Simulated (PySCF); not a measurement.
# C3H8GeN2: runs on many settings, part 2 of 2

PySCF 2.14.0. Atoms count from 0. The steps go on from the part before.

## (4) NMR shieldings: PW91/pcSseg-1

The job: settings as JSON, then the geometry in Å.

```
{"job": {"kind": "nmr", "xc": "PW91", "basis": "pcSseg-1", "pop": false}, "charge": 0, "multiplicity": 1}
C     -0.678942    -1.360114    -0.570620
N     -0.519068     0.050438    -0.285121
C     -1.301548     0.468962     0.859126
Ge     1.048974     0.879413    -0.667371
C      2.540604     0.449680     0.491923
N      3.382865     0.157393     1.210933
H     -1.733566    -1.576388    -0.761078
H     -0.104530    -1.616211    -1.461189
H     -0.342809    -1.996926     0.256953
H     -2.360378     0.276944     0.665247
H     -1.164969     1.538575     1.021420
H     -1.020712    -0.062163     1.776804
H      1.446181     0.439272    -2.044156
H      0.807220     2.350653    -0.515037
```

Method: GIAO PW91/pcSseg-1 NMR shielding, non-relativistic, gas phase.

Standard output:

```text
coarse grid: 52976 points
cycle   1  E = -2305.2810310428  dE = -1.551e-01  |g| = 1.235e+00  |ddm| = 3.500e+00
cycle   2  E = -2304.7150250592  dE =  5.660e-01  |g| = 2.048e+00  |ddm| = 2.218e+00
cycle   3  E = -2305.2922686242  dE = -5.772e-01  |g| = 8.154e-01  |ddm| = 1.975e+00
cycle   4  E = -2305.4331771759  dE = -1.409e-01  |g| = 1.899e-01  |ddm| = 5.150e-01
cycle   5  E = -2305.4369272405  dE = -3.750e-03  |g| = 1.328e-01  |ddm| = 2.346e-01
cycle   6  E = -2305.4407045039  dE = -3.777e-03  |g| = 2.318e-02  |ddm| = 1.234e-01
cycle   7  E = -2305.4408306468  dE = -1.261e-04  |g| = 3.826e-03  |ddm| = 2.813e-02
cycle   8  E = -2305.4408333261  dE = -2.679e-06  |g| = 1.368e-03  |ddm| = 3.765e-03
final grid: 111624 points
cycle   9  E = -2305.4407916468  dE =  5.272e-07  |g| = 2.073e-03  |ddm| = 3.608e-03
cycle  10  E = -2305.4407897995  dE =  1.847e-06  |g| = 3.437e-03  |ddm| = 5.069e-03
cycle  11  E = -2305.4407925636  dE = -2.764e-06  |g| = 8.282e-04  |ddm| = 3.460e-03
cycle  12  E = -2305.4407927058  dE = -1.422e-07  |g| = 1.598e-04  |ddm| = 5.619e-04
cycle  13  E = -2305.4407927107  dE = -4.981e-09  |g| = 5.138e-05  |ddm| = 1.260e-04
cycle  14  E = -2305.4407927113  dE = -5.748e-10  |g| = 4.260e-06  |ddm| = 4.576e-05
converged SCF energy = -2305.4407927113

GIAO shielding tensors (ppm)
atom      isotropic    diamagn.    paramagn.     s11        s22        s33       span
  0 C      135.814     246.033    -110.219    111.244    115.687    180.511     69.267
  1 N      222.113     327.624    -105.512    196.977    222.633    246.728     49.751
  2 C      135.634     246.012    -110.378    111.214    115.194    180.493     69.279
  3 Ge    1382.907    2756.822   -1373.916   1246.884   1305.236   1596.600    349.716
  4 C       65.427     263.472    -198.045    -47.030    -44.335    287.647    334.677
  5 N      -89.008     339.184    -428.192   -281.929   -281.410    296.313    578.242
  6 H       28.932      29.619      -0.687     24.689     26.259     35.847     11.158
  7 H       28.684      30.524      -1.840     23.974     27.038     35.041     11.067
  8 H       28.749      30.719      -1.970     24.179     27.041     35.026     10.846
  9 H       28.910      29.597      -0.686     24.622     26.266     35.843     11.221
 10 H       28.679      30.520      -1.840     23.954     27.063     35.020     11.066
 11 H       28.764      30.706      -1.942     24.242     27.002     35.047     10.805
 12 H       26.841      28.732      -1.891     20.170     22.445     37.908     17.738
 13 H       26.852      28.748      -1.897     20.202     22.456     37.897     17.695
```

Run time: 40 s. Hardware: 1 thread of Intel Xeon Platinum 8259CL at 2.50GHz, shared host; peak memory 0.69 GiB.

Key values: δ C4 116.0, C0 45.8, N5 355.9, N1 44.8, H12 4.81, H6 2.87 ppm (means over like atoms).

## (5) Ultraviolet spectrum: HF/6-311G**

Same as in step 4 but for these lines:

```diff
@@ -1,2 +1,2 @@
-{"job": {"kind": "nmr", "xc": "PW91", "basis": "pcSseg-1", "pop": false}, "charge": 0, "multiplicity": 1}
+{"job": {"kind": "uv", "xc": "HF", "basis": "6-311G**", "nstates": 3, "ntriplets": 2, "tda": false}, "charge": 0, "multiplicity": 1}
 C     -0.678942    -1.360114    -0.570620
```

With the program's defaults for keys left out, this is: TDDFT HF/6-311G**, vertical, gas phase, core orbitals frozen in the response.

Standard output:

```text
final grid: 111624 points
cycle   1  E = -2302.4053340224  dE = -1.109e+00  |g| = 1.026e+00  |ddm| = 2.917e+00
cycle   2  E = -2302.4763645584  dE = -7.103e-02  |g| = 5.918e-01  |ddm| = 7.507e-01
cycle   3  E = -2302.5194408562  dE = -4.308e-02  |g| = 1.504e-01  |ddm| = 3.600e-01
cycle   4  E = -2302.5240289271  dE = -4.588e-03  |g| = 3.938e-02  |ddm| = 1.009e-01
cycle   5  E = -2302.5243775613  dE = -3.486e-04  |g| = 1.299e-02  |ddm| = 3.899e-02
cycle   6  E = -2302.5244182808  dE = -4.072e-05  |g| = 3.002e-03  |ddm| = 1.477e-02
cycle   7  E = -2302.5244209761  dE = -2.695e-06  |g| = 9.459e-04  |ddm| = 3.923e-03
cycle   8  E = -2302.5244213752  dE = -3.991e-07  |g| = 2.223e-04  |ddm| = 1.877e-03
cycle   9  E = -2302.5244213985  dE = -2.334e-08  |g| = 7.301e-05  |ddm| = 4.461e-04
cycle  10  E = -2302.5244214015  dE = -2.969e-09  |g| = 3.033e-05  |ddm| = 1.579e-04
cycle  11  E = -2302.5244214020  dE = -5.402e-10  |g| = 1.141e-05  |ddm| = 7.188e-05
converged SCF energy = -2302.5244214020

Static polarisability (au): isotropic 64.366, principal 58.598 60.364 74.136

Singlet excitations
state   eV       nm        f      main configurations
  1   6.5749    188.6   0.00006   H-1->L 0.29, H-2->L+2 0.17, H-1->L+6 0.13
  2   7.0113    176.8   0.03013   H->L 0.72
  3   7.2444    171.1   0.00077   H-2->L+2 0.34, H-1->L 0.17, H-3->L+2 0.09

Triplet excitations (Tamm-Dancoff, eV): 5.1565 6.0924
```

It took 10 s on 1 thread of Intel Xeon Platinum 8259CL at 2.50GHz, shared host; peak memory 0.75 GiB.

In short: HOMO -10.14 eV, LUMO 2.83 eV; lowest singlet 6.57 eV.

## (6) Nuclear shieldings: wB97X/STO-3G

Same as in step 5 but for these lines:

```diff
@@ -1,2 +1,2 @@
-{"job": {"kind": "uv", "xc": "HF", "basis": "6-311G**", "nstates": 3, "ntriplets": 2, "tda": false}, "charge": 0, "multiplicity": 1}
+{"job": {"kind": "nmr", "xc": "wB97X", "basis": "STO-3G", "pop": true, "scf": {"level_shift": 0.1}}, "charge": 0, "multiplicity": 1}
 C     -0.678942    -1.360114    -0.570620
```

Method: GIAO wB97X/STO-3G NMR shielding, non-relativistic, gas phase.

Standard output:

```text
final grid: 111624 points
cycle   1  E = -2278.7647306089  dE = -1.639e+00  |g| = 5.389e-01  |ddm| = 4.750e+00
cycle   2  E = -2278.8427686157  dE = -7.804e-02  |g| = 3.108e-01  |ddm| = 1.053e+00
cycle   3  E = -2278.8653880114  dE = -2.262e-02  |g| = 9.447e-02  |ddm| = 3.991e-01
cycle   4  E = -2278.8678247516  dE = -2.437e-03  |g| = 2.276e-02  |ddm| = 1.081e-01
cycle   5  E = -2278.8680186894  dE = -1.939e-04  |g| = 6.348e-03  |ddm| = 4.136e-02
cycle   6  E = -2278.8680457986  dE = -2.711e-05  |g| = 1.411e-03  |ddm| = 1.888e-02
cycle   7  E = -2278.8680482033  dE = -2.405e-06  |g| = 4.717e-04  |ddm| = 6.466e-03
cycle   8  E = -2278.8680484803  dE = -2.770e-07  |g| = 1.453e-04  |ddm| = 2.298e-03
cycle   9  E = -2278.8680485065  dE = -2.616e-08  |g| = 4.323e-05  |ddm| = 7.055e-04
cycle  10  E = -2278.8680485088  dE = -2.347e-09  |g| = 9.667e-06  |ddm| = 2.173e-04
cycle  11  E = -2278.8680485090  dE = -1.346e-10  |g| = 2.755e-06  |ddm| = 4.959e-05
level shift removed, Fock matrix diagonalised once more
converged SCF energy = -2278.8680485090

GIAO shielding tensors (ppm)
atom      isotropic    diamagn.    paramagn.     s11        s22        s33       span
  0 C      196.649     245.489     -48.840    176.394    179.665    233.888     57.494
  1 N      343.024     309.402      33.622    290.295    329.857    408.920    118.625
  2 C      196.570     245.458     -48.888    176.139    179.667    233.905     57.766
  3 Ge    2079.924    2728.050    -648.126   1962.847   2006.672   2270.254    307.407
  4 C      139.220     267.386    -128.166     62.365     63.782    291.512    229.147
  5 N       31.722     321.726    -290.004   -113.397   -109.855    318.417    431.814
  6 H       31.308      30.910       0.398     25.799     28.085     40.041     14.243
  7 H       31.576      31.961      -0.385     25.038     30.258     39.433     14.395
  8 H       31.562      32.089      -0.527     27.572     28.625     38.490     10.918
  9 H       31.295      30.890       0.406     25.807     28.038     40.039     14.232
 10 H       31.573      31.954      -0.381     25.017     30.285     39.418     14.402
 11 H       31.560      32.064      -0.504     27.569     28.610     38.502     10.932
 12 H       30.613      31.816      -1.203     24.004     26.542     41.293     17.289
 13 H       30.619      31.838      -1.218     24.007     26.562     41.289     17.281
```

It took 9.9 s on 1 thread of Intel Xeon Platinum 8259CL at 2.50GHz, shared host; peak memory 0.41 GiB.

Key values: δ C4 98.9, C0 41.6, N5 265.0, N1 -46.3, H12 2.55, H6 1.69 ppm (means over like atoms).

## (7) Run by run: NMR shifts

Shifts (ppm), means over like atoms, with basis size and wall time:

| run | C4 | C0 | H12 | H6 | N5 | N1 | functions | time |
| --- | --- | --- | --- | --- | --- | --- | --- | --- |
| PBE0/pcSseg-1 | 121.9 | 44.1 | 4.65 | 2.78 | 359.4 | 29.6 | 166 | 40 s |
| PW91/pcSseg-1 | 116.0 | 45.8 | 4.81 | 2.87 | 355.9 | 44.8 | 166 | 40 s |
| wB97X/STO-3G | 98.9 | 41.6 | 2.55 | 1.69 | 265.0 | -46.3 | 51 | 9.9 s |

## (8) Side by side: electronic excitations

Excitations and ground-state properties, with basis size and wall time:

```
           run  lowest singlet (eV)  brightest (eV)      f  gap (eV)  α (Å³)  μ (D)  functions  time
PBE0/def2-SVPD                 5.05            6.72  0.035      6.30   11.38   3.83        202  46 s
   HF/6-311G**                 6.57            7.01  0.030     12.97    9.54   3.78        182  10 s
```

## (9) What came out

The summary covers parts 1 to 2.

| quantity | value |
| --- | --- |
| 13C shifts against TMS (PBE0/pcSseg-1, means over atoms taken as alike) | 121.9, 44.1 ppm |
| 1H shifts against TMS (PBE0/pcSseg-1, means over atoms taken as alike) | 4.65, 2.78 ppm |
| 15N shifts against NH3 (PBE0/pcSseg-1) | 359.4, 29.6 ppm |
| 73Ge shifts against GeMe4 (PBE0/pcSseg-1) | -113 ppm |
| potential on the surface of density 0.002 e/bohr³, 1st and 99th percentile | -1.79 V and 1.39 V |
| lowest singlet (PBE0/def2-SVPD) | 5.05 eV (245 nm), f = 0.025 |
| brightest single state of those computed | state 4, 6.72 eV, f = 0.035 |
| lowest triplet | 4.66 eV |
| range of the shift of N1 (minimal bases aside) | 29.6 to 44.8 ppm |
| range of the lowest singlet | 5.05 to 6.57 eV |
| property runs in this session | 5, of which 0 failed and 1 gave unsound results |

What this shows: Single values in the summary come from the first sound run of each kind (PBE0/pcSseg-1; PBE0/def2-SVPD), which need not be the best level. The most deshielded carbon is C4 (nitrile carbon), at 121.9 ppm: typical of a nitrile. At PBE0/pcSseg-1: The widest tensor belongs to N5: span 590 ppm, with a paramagnetic part of -430 ppm. By nearest atom (PBE0/pcSseg-1), the HOMO sits on N1 63 %; H8, H11 about 7 % each and the LUMO on C4 24 %; N5 22 %. The first singlet state (HOMO→LUMO 0.98) lies at 5.05 eV and is weak; of the 6 states computed, the strongest absorption comes from state 4 at 6.72 eV. The lowest triplet lies 0.40 eV below the lowest singlet (triplets in Tamm-Dancoff, singlets in full TDDFT). Leaving out the minimal-basis runs, which are unusable for shieldings: Among the atoms with a shift in every run: Across the 2 runs the shift of N1 moves most, between 29.6 (PBE0/pcSseg-1) and 44.8 ppm (PW91/pcSseg-1). The lowest singlet runs from 5.05 eV (PBE0/def2-SVPD) to 6.57 eV (HF/6-311G**), while the orbital gap spans 6.30 to 12.97 eV. The lowest state need not be the same one in every run. The runs solved for a few states only, so the brightest column depends on that window. Spin-orbit coupling is left out, which matters for shieldings and couplings at and beside the heavy atoms.
